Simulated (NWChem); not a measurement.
Atomisation of pyrazole (C₃H₄N₂)

```
C
N 1 1.3652
H 2 1.0207 1 127.17
N 2 1.3439 3 119.06 1 180.00
C 4 1.3413 2 104.10 3 180.00
C 1 1.3929 2 105.85 3 180.00
H 6 1.0950 1 127.28 2 180.00
H 1 1.0959 2 122.06 3 0.00
H 5 1.0978 4 119.56 2 180.00
```
Charge 0, spin multiplicity 1.

Everything below was run with NWChem. The geometry was optimised at PBE/def2-SVP, a minimum by its harmonic frequencies.

Basis set: def2-TZVP. The atomisation energy is electronic alone: no zero-point, thermal, spin-orbit or counterpoise terms. No value is extrapolated to the basis-set limit. Free atoms are single determinants with multiplicities C 3, N 4, H 2. Correlated methods freeze the same cores in atoms and molecule, 5 orbitals in all.

| method | atomisation energy (kcal/mol) | relative cost |
|---|---|---|
| LDA (SVWN5) | 1112.8 | 1 |
| PBE0 | 951.9 | under 3 |
| B3LYP | 937.6 | under 3 |
| PBE | 983.8 | under 3 |
| BLYP | 944.6 | under 3 |
| BP86 | 984.7 | under 3 |
| TPSS | 947.4 | under 3 |
| HF | 622.8 | under 3 |
| MP2 | 929.6 | under 3 |

The values span 490.0 kcal/mol, from HF (lowest) to LDA (SVWN5) (highest). The cost column gives rough processor time relative to LDA (SVWN5); each entry includes its own SCF. Costs are the molecule's.

B3LYP has NWChem's definition, with VWN1-RPA local correlation. The stability of the SCF solutions was not checked. Open-shell Hartree-Fock references start from PBE0 orbitals; any time given for them includes that run.
